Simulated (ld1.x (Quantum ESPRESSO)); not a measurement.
# Cm: related potentials compared

One potential is built and tested. Then a few of its settings are changed, to learn what that costs or gains.

The numbers are computed with ld1.x (Quantum ESPRESSO) 7.5 (PBE, scalar-relativistic, spin-unpolarised reference atom).

### Step 1. The atom and the settings

Typed settings, in words:

- element: curium (Cm, Z = 96)
- type: ultrasoft
- frozen core: [Xe] 4f14 5d10
- valence charge: 18
- reference configuration: 5f7 6s2 6p6 6d1 7s1.5 7p0.5
- partial waves: 6s (bound): rcut 1.70, rcutus 1.90 bohr; 7s (bound): rcut 1.70, rcutus 1.90 bohr; 6p (bound): rcut 2.20, rcutus 2.35 bohr; 7p (bound): rcut 2.20, rcutus 2.35 bohr; 6d (bound): rcut 3.00, rcutus 3.80 bohr; 6d channel at 0.03 Ry: rcut 3.00, rcutus 3.80 bohr; 5f (bound): rcut 1.00, rcutus 1.30 bohr; 5f channel at -0.1 Ry: rcut 1.00, rcutus 1.30 bohr
- local potential: all-electron potential smoothed inside 3.10 bohr (lloc = -1)
- core correction: not asked for
- augmentation charge: PSQ, radius 1.00 bohr

The nodes and maxima of the atom's own shells, from an earlier all-electron run, set the scale for the radii.

All-electron outer shells of the reference configuration (PBE, scalar-relativistic, ld1.x):

```csv
shell,level (eV),outermost node (bohr),outermost maximum (bohr)
5p,-248.30,0.38,0.65
5d,-121.85,0.40,0.73
6s,-56.87,0.72,1.23
6p,-26.76,0.82,1.49
5f,-7.60,0.40,0.91
7s,-5.03,1.60,3.23
6d,-2.62,0.98,2.22
7p,-1.48,2.05,4.70
```

### Step 2. The first potential

Input file Cm.in:

```
 &input
   title='Cm', zed=96., rel=1, dft='PBE', iswitch=3,
   config='[Rn] 5f7 6d1 7s1.5 7p0.5',
   nld=4, rlderiv=4.10, eminld=-6.0, emaxld=5.0, deld=0.02
 /
 &inputp
   pseudotype=3, tm=.true., lloc=-1, rcloc=3.10,
   nlcc=.false.,
   which_augfun='PSQ', rmatch_augfun=1.00,
   file_pseudopw='Cm.UPF', file_wfcaegen='ae.wfc', file_wfcncgen='nc.wfc', file_beta='beta', file_chi='chi', file_wfcusgen='us.wfc'
 /
8
6S  1  0   2.00   0.00  1.70  1.90  0.0
7S  2  0   1.50   0.00  1.70  1.90  0.0
6P  2  1   6.00   0.00  2.20  2.35  0.0
7P  3  1   0.50   0.00  2.20  2.35  0.0
6D  3  2   1.00   0.00  3.00  3.80  0.0
6D  3  2   0.00   0.03  3.00  3.80  0.0
5F  4  3   7.00   0.00  1.00  1.30  0.0
5F  4  3   0.00  -0.10  1.00  1.30  0.0
 &test
   configts(1)='5f7 6s2 6p6 6d1 7s1.5 7p0.5'
 /
```

The run is started by

```console
ld1.x < Cm.in > Cm.out
```

What the program wrote to Cm.out (without the banner and most projector matrices):

```text
     Program LD1 v.7.5
     --------------------------- All-electron run ----------------------------

     Cm
     scalar relativistic calculation

     atomic number is 96.00
     dft =PBE   lsd =0 sic =0 latt =0  beta=0.20 tr2=1.0E-14
     Exchange-correlation= PBE
                           (   1   4   3   4   0   0   0)
     mesh =1295 r(mesh) = 100.54967 a.u. xmin = -7.00 dx = 0.01250
     1 Ry =  13.60569312 eV, c = 137.03599908

     n l     nl                  e(Ry)          e(Ha)          e(eV)
     1 0     1S 1( 2.00)     -9480.3448     -4740.1724   -128986.6620
     2 0     2S 1( 2.00)     -1802.2508      -901.1254    -24520.8710
     2 1     2P 1( 6.00)     -1471.8327      -735.9163    -20025.3037
     3 0     3S 1( 2.00)      -461.4972      -230.7486     -6278.9887
     3 1     3P 1( 6.00)      -370.7940      -185.3970     -5044.9091
     4 0     4S 1( 2.00)      -120.7692       -60.3846     -1643.1487
     4 1     4P 1( 6.00)       -91.2227       -45.6113     -1241.1479
     3 2     3D 1(10.00)      -297.7245      -148.8623     -4050.7484
     5 0     5S 1( 2.00)       -27.5713       -13.7857      -375.1273
     5 1     5P 1( 6.00)       -18.2495        -9.1247      -248.2965
     4 2     4D 1(10.00)       -63.4320       -31.7160      -863.0364
     6 0     6S 1( 2.00)        -4.1798        -2.0899       -56.8691
     5 2     5D 1(10.00)        -8.9557        -4.4778      -121.8485
     4 3     4F 1(14.00)       -34.6265       -17.3132      -471.1174
     6 1     6P 1( 6.00)        -1.9668        -0.9834       -26.7600
     5 3     5F 1( 7.00)        -0.5589        -0.2795        -7.6049
     6 2     6D 1( 1.00)        -0.1928        -0.0964        -2.6231
     7 0     7S 1( 1.50)        -0.3699        -0.1850        -5.0329
     7 1     7P 1( 0.50)        -0.1089        -0.0544        -1.4810

     final scf error:  3.8E-15 reached in  32 iterations

     Etot =  -62451.189727 Ry,  -31225.594864 Ha, -849691.722595 eV

     Ekin =   75031.668403 Ry,   37515.834202 Ha, 1020857.854801 eV
     Encl = -159521.321106 Ry,  -79760.660553 Ha,-2170398.141547 eV
     Eh   =   23058.407742 Ry,   11529.203871 Ha,  313725.619647 eV
     Exc  =   -1019.944767 Ry,    -509.972383 Ha,  -13877.055496 eV

     normalization and overlap integrals

     s(1S/1S) =  1.000000  <r> =   0.0128  <r2> =    0.0002  r(max) =   0.0075
     s(2S/2S) =  1.000000  <r> =   0.0536  <r2> =    0.0034  r(max) =   0.0450
     s(2P/2P) =  1.000000  <r> =   0.0506  <r2> =    0.0031  r(max) =   0.0392
     s(3S/3S) =  1.000000  <r> =   0.1385  <r2> =    0.0220  r(max) =   0.1285
     s(3P/3P) =  1.000000  <r> =   0.1439  <r2> =    0.0240  r(max) =   0.1318
     s(4S/4S) =  1.000000  <r> =   0.2986  <r2> =    0.1006  r(max) =   0.2860
     s(4P/4P) =  1.000000  <r> =   0.3237  <r2> =    0.1189  r(max) =   0.3082
     s(3D/3D) =  1.000000  <r> =   0.1312  <r2> =    0.0201  r(max) =   0.1079
     s(5S/5S) =  1.000000  <r> =   0.6128  <r2> =    0.4196  r(max) =   0.5831
     s(5P/5P) =  1.000000  <r> =   0.6923  <r2> =    0.5377  r(max) =   0.6526
     s(4D/4D) =  1.000000  <r> =   0.3351  <r2> =    0.1291  r(max) =   0.3082
     s(6S/6S) =  1.000000  <r> =   1.3433  <r2> =    2.0160  r(max) =   1.2345
     s(5D/5D) =  1.000000  <r> =   0.8043  <r2> =    0.7343  r(max) =   0.7303
     s(4F/4F) =  1.000000  <r> =   0.3275  <r2> =    0.1250  r(max) =   0.2653
     s(6P/6P) =  1.000000  <r> =   1.6801  <r2> =    3.1816  r(max) =   1.4891
     s(5F/5F) =  1.000000  <r> =   1.2284  <r2> =    1.8649  r(max) =   0.9145
     s(6D/6D) =  1.000000  <r> =   3.1048  <r2> =   11.7224  r(max) =   2.2214
     s(7S/7S) =  1.000000  <r> =   3.7772  <r2> =   16.1675  r(max) =   3.2322
     s(7P/7P) =  1.000000  <r> =   5.8213  <r2> =   39.0896  r(max) =   4.7028

     ------------------------ End of All-electron run ------------------------

     --------------------- Generating US pseudopotential ---------------------

      Generating local potential from pseudized AE potential:
      Matching radius rcloc =   3.1000

      Local pseudo, rcloc= 3.113 Estimated cut-off energy=     2.54 Ry
      Wfc-us  6S rcutus= 1.888  Estimated cut-off energy=    15.09 Ry
      Wfc-us  7S rcutus= 1.888  Estimated cut-off energy=    28.71 Ry
      Wfc-us  6P rcutus= 2.365  Estimated cut-off energy=    15.06 Ry
      Wfc-us  7P rcutus= 2.365  Estimated cut-off energy=    26.46 Ry
      Wfc-us  6D rcutus= 3.802  Estimated cut-off energy=     8.03 Ry
      Wfc-us  6D rcutus= 3.802  Estimated cut-off energy=     9.88 Ry
      Wfc-us  5F rcutus= 1.298  Estimated cut-off energy=    93.07 Ry
      Wfc-us  5F rcutus= 1.298  Estimated cut-off energy=    94.78 Ry

     Q pseudized with Bessel functions
     Expected ecutrho=     570.3127 due to l1=  3   l2=  3

     ------------------- End of pseudopotential generation -------------------

     [... the all-electron block is printed once more ...]


     Computing logarithmic derivative in   4.12440
     Computing logarithmic derivative in   4.12440
     Computing the partial wave expansion
     R is outside the sphere for l=    0 j= 0.00
     R is outside the sphere for l=    0 j= 0.00
     R is outside the sphere for l=    1 j= 0.00
     R is outside the sphere for l=    1 j= 0.00
     R is outside the sphere for l=    2 j= 0.00
     R is outside the sphere for l=    2 j= 0.00
     R is outside the sphere for l=    3 j= 0.00
     R is outside the sphere for l=    3 j= 0.00

     ---------------------- Testing the pseudopotential ----------------------

     Cm
     scalar relativistic calculation

     atomic number is 96.00   valence charge is 18.00
     dft =PBE   lsd =0 sic =0 latt =0  beta=0.20 tr2=1.0E-14
     mesh =1295 r(mesh) = 100.54967 xmin = -7.00 dx = 0.01250

     n l     nl             e AE (Ry)        e PS (Ry)    De AE-PS (Ry)
     4 3     5F   1( 7.00)       -0.55895       -0.55891       -0.00004
     1 0     6S   1( 2.00)       -4.17980       -4.17978       -0.00002
     2 1     6P   1( 6.00)       -1.96682       -1.96680       -0.00002
     3 2     6D   1( 1.00)       -0.19279       -0.19278       -0.00001
     2 0     7S   1( 1.50)       -0.36991       -0.36991       -0.00000
     3 1     7P   1( 0.50)       -0.10885       -0.10885       -0.00000

     eps = 8.6E-15  iter = 14

     Etot =  -62451.189727 Ry,  -31225.594864 Ha, -849691.722595 eV
     Etotps =  -191.192629 Ry,     -95.596315 Ha,   -2601.308244 eV

     Ekin =     101.750115 Ry,      50.875058 Ha,    1384.380845 eV
     Encl =    -372.123225 Ry,    -186.061613 Ha,   -5062.994407 eV
     Ehrt =     172.238025 Ry,      86.119013 Ha,    2343.417717 eV
     Ecxc =     -19.559577 Ry,      -9.779788 Ha,    -266.121597 eV
     Epseu=     -73.497968 Ry,     -36.748984 Ha,    -999.990803 eV

     ---------------------- End of pseudopotential test ----------------------
```

Run time: 4.5 s. Hardware: 1 thread, shared host. This counts the later configuration tests of the new file too.

Partial waves on a coarse radial grid (AE all-electron, PS pseudo):

```tsv
r (bohr)	7p AE	7p PS	7s AE	7s PS
0.190	-0.0417	-0.0223	-0.0898	-0.1807
0.380	0.0172	-0.0821	0.0884	-0.3298
0.570	0.1132	-0.1602	0.1457	-0.4235
0.760	0.0274	-0.2328	-0.0814	-0.4506
0.950	-0.0938	-0.2790	-0.2503	-0.4136
1.140	-0.1699	-0.2877	-0.2750	-0.3248
1.330	-0.1902	-0.2594	-0.1943	-0.2015
1.520	-0.1676	-0.2034	-0.0622	-0.0607
1.710	-0.1182	-0.1328	0.0826	0.0831
1.900	-0.0549	-0.0587	0.2176	0.2176
2.090	0.0133	0.0130	0.3325	0.3325
2.280	0.0809	0.0809	0.4238	0.4238
2.470	0.1445	0.1445	0.4921	0.4921
2.660	0.2025	0.2025	0.5400	0.5400
2.850	0.2542	0.2542	0.5703	0.5703
3.040	0.2993	0.2993	0.5861	0.5861
3.230	0.3380	0.3380	0.5903	0.5903
3.420	0.3705	0.3705	0.5851	0.5851
3.610	0.3972	0.3972	0.5727	0.5727
3.800	0.4186	0.4186	0.5547	0.5547
3.990	0.4350	0.4350	0.5326	0.5326
4.180	0.4468	0.4468	0.5075	0.5075
4.370	0.4546	0.4546	0.4804	0.4804
4.560	0.4588	0.4588	0.4523	0.4523
4.750	0.4598	0.4598	0.4237	0.4237
4.940	0.4581	0.4581	0.3951	0.3951
```

### Step 3. Testing the new file in other configurations

Input file Cm.test.in:

```
 &input
   title='Cm', zed=96., rel=1, dft='PBE', iswitch=2,
   config='[Rn] 5f7 6d1 7s1.5 7p0.5'
 /
 &test
   file_pseudo='Cm.UPF', nconf=8,
   configts(1)='5f7 6s2 6p6 6d1 7s1.5 7p0.5',
   configts(2)='5f7 6s2 6p6 6d1 7s2 7p0',
   configts(3)='5f7 6s2 6p6 6d1 7s1 7p0',
   configts(4)='5f7 6s2 6p6 6d1 7s0 7p0',
   configts(5)='5f6 6s2 6p6 6d0 7s0 7p0',
   configts(6)='5f7 6s2 6p6 6d1.5 7s1.5 7p0',
   configts(7)='5f7 6s2 6p6 6d1 7s0 7p2',
   configts(8)='5f7 6s2 6p6 6d0 7s0 7p0'
 /
```

The run is started by

```console
ld1.x < Cm.test.in > Cm.test.out
```

Cm.test.out, the pseudopotential blocks, each with the warnings that came before it:

```text
     ---------------------- Testing the pseudopotential ----------------------

     Cm
     scalar relativistic calculation

     atomic number is 96.00   valence charge is 18.00
     dft =PBE   lsd =0 sic =0 latt =0  beta=0.20 tr2=1.0E-14
     mesh =1295 r(mesh) = 100.54967 xmin = -7.00 dx = 0.01250

     n l     nl             e AE (Ry)        e PS (Ry)    De AE-PS (Ry)
     4 3     5F   1( 7.00)       -0.55895       -0.55891       -0.00004
     1 0     6S   1( 2.00)       -4.17980       -4.17978       -0.00002
     2 1     6P   1( 6.00)       -1.96682       -1.96680       -0.00002
     3 2     6D   1( 1.00)       -0.19279       -0.19278       -0.00001
     2 0     7S   1( 1.50)       -0.36991       -0.36991       -0.00000
     3 1     7P   1( 0.50)       -0.10885       -0.10885       -0.00000

     eps = 7.8E-15  iter = 14

     Etot =  -62451.189727 Ry,  -31225.594864 Ha, -849691.722594 eV
     Etotps =  -191.192629 Ry,     -95.596315 Ha,   -2601.308244 eV

     Ekin =     101.750115 Ry,      50.875058 Ha,    1384.380845 eV
     Encl =    -372.123225 Ry,    -186.061613 Ha,   -5062.994407 eV
     Ehrt =     172.238025 Ry,      86.119013 Ha,    2343.417717 eV
     Ecxc =     -19.559577 Ry,      -9.779788 Ha,    -266.121597 eV
     Epseu=     -73.497968 Ry,     -36.748984 Ha,    -999.990803 eV

     ---------------------- End of pseudopotential test ----------------------

     ---------------------- Testing the pseudopotential ----------------------

     Cm
     [...]
     n l     nl             e AE (Ry)        e PS (Ry)    De AE-PS (Ry)
     4 3     5F   1( 7.00)       -0.49976       -0.49780       -0.00196
     1 0     6S   1( 2.00)       -4.11977       -4.12187        0.00210
     2 1     6P   1( 6.00)       -1.90726       -1.90799        0.00073
     3 2     6D   1( 1.00)       -0.14747       -0.14732       -0.00015
     2 0     7S   1( 2.00)       -0.33269       -0.33288        0.00019
     3 1     7P   1( 0.00)       -0.08176       -0.08176       -0.00000

     eps = 2.1E-15  iter = 21

     Etot =  -62451.317564 Ry,  -31225.658782 Ha, -849693.461907 eV
     Etotps =  -191.320599 Ry,     -95.660300 Ha,   -2603.049361 eV
     dEtot_ae =      -0.127837 Ry
     dEtot_ps =      -0.127970 Ry,   Delta E=       0.000133 Ry

     [...]
     ---------------------- End of pseudopotential test ----------------------

     ---------------------- Testing the pseudopotential ----------------------

     Cm
     [...]
     n l     nl             e AE (Ry)        e PS (Ry)    De AE-PS (Ry)
     4 3     5F   1( 7.00)       -0.97118       -0.97320        0.00202
     1 0     6S   1( 2.00)       -4.59271       -4.59024       -0.00247
     2 1     6P   1( 6.00)       -2.37968       -2.37871       -0.00097
     3 2     6D   1( 1.00)       -0.57550       -0.57557        0.00008
     2 0     7S   1( 1.00)       -0.72665       -0.72630       -0.00035
     3 1     7P   1( 0.00)       -0.40269       -0.40260       -0.00009

     eps = 6.7E-15  iter = 36

     Etot =  -62450.792676 Ry,  -31225.396338 Ha, -849686.320443 eV
     Etotps =  -190.795439 Ry,     -95.397720 Ha,   -2595.904193 eV
     dEtot_ae =       0.397051 Ry
     dEtot_ps =       0.397190 Ry,   Delta E=      -0.000140 Ry

     [...]
     ---------------------- End of pseudopotential test ----------------------

     Warning: convergence not achieved
     ---------------------- Testing the pseudopotential ----------------------

     Cm
     [...]
     n l     nl             e AE (Ry)        e PS (Ry)    De AE-PS (Ry)
     4 3     5F   1( 7.00)       -1.51824       -1.52190        0.00366
     1 0     6S   1( 2.00)       -5.14254       -5.13795       -0.00460
     2 1     6P   1( 6.00)       -2.92535       -2.92354       -0.00180
     3 2     6D   1( 1.00)       -1.06752       -1.06759        0.00007
     2 0     7S   1( 0.00)       -1.16813       -1.16727       -0.00086
     3 1     7P   1( 0.00)       -0.77348       -0.77313       -0.00035

     eps = 8.6E+00  iter =201

     Etot =  -62449.849555 Ry,  -31224.924777 Ha, -849673.488621 eV
     Etotps =  -189.852433 Ry,     -94.926216 Ha,   -2583.073939 eV
     dEtot_ae =       1.340172 Ry
     dEtot_ps =       1.340197 Ry,   Delta E=      -0.000024 Ry

     [...]
     ---------------------- End of pseudopotential test ----------------------

     Warning: n=1, l=0 expected 0 nodes, found 1
     Warning: n=4, l=3 expected 0 nodes, found 1
     ---------------------- Testing the pseudopotential ----------------------

     Cm
     [...]
     n l     nl             e AE (Ry)        e PS (Ry)    De AE-PS (Ry)
     4 3     5F   1( 6.00)       -3.39073       -3.36232       -0.02841  !
     1 0     6S   1( 2.00)       -6.97664       -7.00626        0.02962  !
     2 1     6P   1( 6.00)       -4.64840       -4.66128        0.01289  !
     3 2     6D   1( 0.00)       -2.51788       -2.51417       -0.00372
     2 0     7S   1( 0.00)       -2.38381       -2.39356        0.00975  !
     3 1     7P   1( 0.00)       -1.79160       -1.79593        0.00433

     eps = 4.8E-16  iter = 12

     Etot =  -62445.653841 Ry,  -31222.826920 Ha, -849616.403025 eV
     Etotps =  -185.672487 Ry,     -92.836243 Ha,   -2526.202877 eV
     dEtot_ae =       5.535886 Ry
     dEtot_ps =       5.520143 Ry,   Delta E=       0.015744 Ry

     [...]
     ---------------------- End of pseudopotential test ----------------------

     ---------------------- Testing the pseudopotential ----------------------

     Cm
     [...]
     n l     nl             e AE (Ry)        e PS (Ry)    De AE-PS (Ry)
     4 3     5F   1( 7.00)       -0.47073       -0.47183        0.00110
     1 0     6S   1( 2.00)       -4.08909       -4.08789       -0.00120
     2 1     6P   1( 6.00)       -1.87956       -1.87916       -0.00040
     3 2     6D   1( 1.50)       -0.13271       -0.13278        0.00007
     2 0     7S   1( 1.50)       -0.32241       -0.32228       -0.00012
     3 1     7P   1( 0.00)       -0.07908       -0.07907       -0.00001

     eps = 8.2E-15  iter = 25

     Etot =  -62451.223931 Ry,  -31225.611966 Ha, -849692.187964 eV
     Etotps =  -191.226808 Ry,     -95.613404 Ha,   -2601.773266 eV
     dEtot_ae =      -0.034204 Ry
     dEtot_ps =      -0.034178 Ry,   Delta E=      -0.000026 Ry

     [...]
     ---------------------- End of pseudopotential test ----------------------

     ---------------------- Testing the pseudopotential ----------------------

     Cm
     [...]
     n l     nl             e AE (Ry)        e PS (Ry)    De AE-PS (Ry)
     4 3     5F   1( 7.00)       -0.72047       -0.72370        0.00324
     1 0     6S   1( 2.00)       -4.34428       -4.34033       -0.00395
     2 1     6P   1( 6.00)       -2.12867       -2.12724       -0.00143
     3 2     6D   1( 1.00)       -0.31228       -0.31248        0.00020
     2 0     7S   1( 0.00)       -0.46252       -0.46202       -0.00050
     3 1     7P   1( 2.00)       -0.17553       -0.17547       -0.00006

     eps = 9.0E-15  iter = 41

     Etot =  -62450.778151 Ry,  -31225.389076 Ha, -849686.122817 eV
     Etotps =  -190.781200 Ry,     -95.390600 Ha,   -2595.710468 eV
     dEtot_ae =       0.411576 Ry
     dEtot_ps =       0.411429 Ry,   Delta E=       0.000147 Ry

     [...]
     ---------------------- End of pseudopotential test ----------------------

     Warning: convergence not achieved
     ---------------------- Testing the pseudopotential ----------------------

     Cm
     [...]
     n l     nl             e AE (Ry)        e PS (Ry)    De AE-PS (Ry)
     4 3     5F   1( 7.00)       -2.25652       -2.26021        0.00369
     1 0     6S   1( 2.00)       -5.88739       -5.88336       -0.00404
     2 1     6P   1( 6.00)       -3.64947       -3.64758       -0.00190
     3 2     6D   1( 0.00)       -1.69873       -1.69842       -0.00031
     2 0     7S   1( 0.00)       -1.71064       -1.70977       -0.00087
     3 1     7P   1( 0.00)       -1.22140       -1.22091       -0.00049

     eps = 1.5E-13  iter =201

     Etot =  -62448.472429 Ry,  -31224.236214 Ha, -849654.751864 eV
     Etotps =  -188.474819 Ry,     -94.237410 Ha,   -2564.330549 eV
     dEtot_ae =       2.717299 Ry
     dEtot_ps =       2.717810 Ry,   Delta E=      -0.000512 Ry

     [...]
     ---------------------- End of pseudopotential test ----------------------
```

1 test gave no usable energy difference (5f7 6s2 6p6 6d1 7s0 7p0).

Energies count from the reference configuration 5f7 6s2 6p6 6d1 7s1.5 7p0.5; the error is all-electron less pseudo. A star marks tests that logged a warning.

| valence configuration | charge | ΔE all-electron (eV) | error AE − PS (meV) |
| --- | --- | --- | --- |
| 5f7 6s2 6p6 6d1 7s2 7p0 | 0 | -1.739 | +1.8 |
| 5f7 6s2 6p6 6d1 7s1 7p0 | +1 | 5.402 | -1.9 |
| 5f6 6s2 6p6 6d0 7s0 7p0 * | +4 | 75.320 | +214 |
| 5f7 6s2 6p6 6d1.5 7s1.5 7p0 | 0 | -0.465 | -0.4 |
| 5f7 6s2 6p6 6d1 7s0 7p2 | 0 | 5.600 | +2.0 |
| 5f7 6s2 6p6 6d0 7s0 7p0 * | +3 | 36.971 | -7.0 |

### Step 4. Does it scatter like the atom?

Taken from the files of the generation run. The phase is arctan(r·u′/u) with u = r·R, unwrapped, with energies in Ry. A pole is an energy at which the radial function vanishes at the test radius. The pseudo phase is shifted by a multiple of π to meet the all-electron one at the reference energy. Levels narrower than the energy grid can be missing from the poles. The last column is the largest difference on the grid between −1 and +1 Ry.

```tsv
channel	radius (bohr)	reference (Ry)	poles AE	poles PS	window around the reference with phases within 0.05 rad (Ry)	largest difference near zero (rad)
s	4.12	-0.37	-4.17, 0.22, 3.77	-4.17, 0.22, 3.55	below 1.5	0.002
p	4.12	-0.11	-1.95, 1.15	-1.95, 1.14, 4.95	below 2.7	0.000
d	4.12	-0.19	0.04, 2.67	0.04, 2.69	below 4.4	0.000
f	4.12	-0.56	-0.55, 1.81	-0.55, 1.81	below 2.9	0.002
```

Phases (rad) along the scan:

```tsv
E (Ry)	s AE	s PS	p AE	p PS
-6.00	1.467	1.467	1.468	1.468
-5.48	1.462	1.462	1.463	1.463
-4.96	1.456	1.456	1.457	1.457
-4.44	1.448	1.448	1.450	1.450
-3.92	-1.702	-1.702	1.442	1.442
-3.40	-1.714	-1.714	1.430	1.430
-2.88	-1.730	-1.730	1.415	1.415
-2.36	-1.752	-1.752	1.391	1.391
-1.84	-1.787	-1.787	-1.738	-1.738
-1.32	-1.858	-1.858	-1.804	-1.804
-0.80	-2.108	-2.108	-1.899	-1.899
-0.28	-4.266	-4.266	-2.231	-2.231
0.24	-4.720	-4.721	-4.115	-4.116
0.76	-4.861	-4.863	-4.609	-4.609
1.28	-5.071	-5.086	-4.739	-4.739
1.80	-6.429	-6.627	-4.833	-4.834
2.32	-7.575	-7.610	-4.989	-4.994
2.84	-7.745	-7.765	-5.919	-6.011
3.36	-7.816	-7.835	-7.526	-7.548
3.88	-7.863	-7.886	-7.726	-7.735
4.40	-7.904	-7.945	-7.798	-7.806
4.92	-7.954	-8.068	-7.842	-7.851
```

### Step 5. Plane-wave convergence, by spherical Bessel functions

This step uses the generator's waves and projectors in a separate script. Basis: spherical Bessel functions vanishing at 20 bohr, q² up to the cutoff; potential fixed at the reference.

All-electron valence levels (Ry): 6s -4.1798, 7s -0.3699, 6p -1.9668, 7p -0.1089, 6d -0.1928, 5f -0.5589. The lowest levels of each channel (Ry) by cutoff; the last column sums, over occupied levels, occupation times the distance from the level at 400 Ry. A positive value at high cutoff is not a bound level.

```tsv
cutoff (Ry)	s #1	s #2	p #1	p #2	d #1	f #1	Σ f·Δε (mRy)
8	-4.0939	-0.3581	-1.9234	-0.0972	-0.1927	0.0778	4914.5
21	-4.1795	-0.3698	-1.9666	-0.1086	-0.1928	0.0777	4460.2
45	-4.1798	-0.3699	-1.9668	-0.1088	-0.1928	-0.2048	2480.0
70	-4.1798	-0.3699	-1.9668	-0.1088	-0.1928	-0.5451	97.8
110	-4.1798	-0.3699	-1.9668	-0.1088	-0.1928	-0.5580	7.4
120	-4.1798	-0.3699	-1.9668	-0.1088	-0.1928	-0.5585	3.6
180	-4.1798	-0.3699	-1.9668	-0.1088	-0.1928	-0.5589	0.8
230	-4.1798	-0.3699	-1.9668	-0.1088	-0.1928	-0.5590	0.3
400	-4.1798	-0.3699	-1.9668	-0.1088	-0.1928	-0.5591	0.0
```

The sum stays within 10 mRy from 110 Ry and within 1 mRy from 180 Ry. The sum leaves out empty levels, which can need more. Ghost test: no level below the all-electron spectrum of its channel (s, p, d, f tested).

[end of part 1 of 2]
